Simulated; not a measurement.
This script drives the Python package of the program (0.2.0).

The script reads `c3h5fsi.xyz`:
```text
10

C    -1.77550    1.13020   -1.13910
C    -0.94360    0.40870   -0.86980
C     0.10590   -0.53190   -0.55350
F    -0.33380   -1.77490   -0.52790
Si    0.97710   -0.24010    1.07390
H    -2.61400    1.86120   -1.40370
H     0.91180   -0.52530   -1.33650
H     0.06530   -0.26140    2.23320
H     2.04930   -1.22050    1.38820
H     1.64050    1.10270    1.13810
```

`c3h5fsi.py`:
```python
import itertools
import logging
import sys
import warnings

import dft as az
from ase.data import atomic_numbers, covalent_radii
import numpy as np
import pandas as pd

logging.basicConfig(stream=sys.stdout, format='%(levelname)s %(message)s')
log = logging.getLogger('calc')
log.setLevel(logging.INFO)


def main() -> None:
    warnings.simplefilter('ignore', az.DeckWarning)

    c3h5fsi = az.Crystal.molecule_from_extxyz('c3h5fsi.xyz')

    base = (
        c3h5fsi.calculation()
        .basis(gaussian='def2-SVP')
        .functional('PBE0')
    )
    symbols = [site.symbol for site in c3h5fsi.cartesian_sites]
    start = np.array([site.position_ang for site in c3h5fsi.cartesian_sites], dtype=float)
    report = base.relax(force_tolerance=0.01).run().report
    end = np.array(report['positions_ang'])

    log.info('reference energy %16.6f eV' % report['reference_energy_ev'])
    log.info('total energy     %16.6f eV' % report['free_energy_ev'])
    print('occupied orbitals outside the frozen core (up, down):', report['n_occupied'], ' frozen:', report['n_frozen'], ' virtual:', report['n_virtual'])

    radius = [covalent_radii[atomic_numbers[s]] for s in symbols]
    span = lambda where, i, j: np.linalg.norm(where[i] - where[j])
    bonded = [(i, j) for i, j in itertools.combinations(range(len(symbols)), 2) if min(span(start, i, j), span(end, i, j)) < 1.2 * (radius[i] + radius[j])]
    log.info('pair        before    after (A)')
    for i, j in bonded:
        print(f'{symbols[i]}{i}-{symbols[j]}{j}'.ljust(10), f'{span(start, i, j):8.4f} {span(end, i, j):8.4f}')
    for first, second in list(itertools.combinations(bonded, 2)):
        shared = set(first) & set(second)
        if shared and symbols[(j := shared.pop())] != 'H':
            i, k = sorted((set(first) | set(second)) - {j})
            u, v = end[i] - end[j], end[k] - end[j]
            angle = np.degrees(np.arccos(np.clip(u @ v / np.linalg.norm(u) / np.linalg.norm(v), -1, 1)))
            log.info(f'final angle {symbols[i]}{i}-{symbols[j]}{j}-{symbols[k]}{k}: {angle:.2f} deg')

    charges = report['charge_distribution']
    table = pd.DataFrame({'atom': symbols, 'mulliken': charges['mulliken_charges_e'], 'lowdin': charges['lowdin_charges_e']})
    print(table.round(3).to_string())
    print('dipole (e A):', np.round(charges['dipole_moment_e_ang'], 4) + 0.0)


if __name__ == '__main__':
    main()
```

It is started by `python c3h5fsi.py`. How long does it take on 1 thread of Arm Neoverse V1, with other jobs on the host, and how much memory does it need?

It took about 57 s, with a peak of 0.31 GiB, for 1 run of the engine.

`python c3h5fsi.py` gives:
```text
INFO reference energy    -13767.458471 eV
INFO total energy        -13767.458471 eV
occupied orbitals outside the frozen core (up, down): [23, 23]  frozen: 0  virtual: [76, 76]
INFO pair        before    after (A)
C0-C1        1.1336   1.2116
C0-H5        1.1434   1.0747
C1-C2        1.4444   1.4523
C2-F3        1.3187   1.3872
C2-Si4       1.8688   1.9211
C2-H6        1.1237   1.1060
Si4-H7       1.4751   1.4893
Si4-H8       1.4865   1.4919
Si4-H9       1.4991   1.4922
INFO final angle C1-C0-H5: 179.49 deg
INFO final angle C0-C1-C2: 177.62 deg
INFO final angle C1-C2-F3: 111.62 deg
INFO final angle C1-C2-Si4: 111.28 deg
INFO final angle C1-C2-H6: 109.12 deg
INFO final angle F3-C2-Si4: 107.69 deg
INFO final angle F3-C2-H6: 107.87 deg
INFO final angle Si4-C2-H6: 109.17 deg
INFO final angle C2-Si4-H7: 108.77 deg
INFO final angle C2-Si4-H8: 108.22 deg
INFO final angle C2-Si4-H9: 108.85 deg
INFO final angle H7-Si4-H8: 110.26 deg
INFO final angle H7-Si4-H9: 110.66 deg
INFO final angle H8-Si4-H9: 110.02 deg
  atom  mulliken  lowdin
0    C    -0.398  -0.024
1    C     0.241  -0.119
2    C     0.055  -0.077
3    F    -0.262   0.031
4   Si     0.380   0.334
5    H     0.055   0.034
6    H     0.088   0.018
7    H    -0.046  -0.061
8    H    -0.056  -0.068
9    H    -0.057  -0.067
dipole (e A): [ 0.1305  0.3135 -0.0055]
```

What to keep in mind:
- These settings explore the input space; basis and method may be short of convergence.
- The end point is the stationary point reached from this start; no frequency run checks that it is a minimum, and the basis set is modest.
- The Löwdin charges here are taken after orthogonalising the functions within each atom; they differ from plain Löwdin charges, and their signs can be unphysical.

(Lines on the test bed's own set-up are left out of the output.)
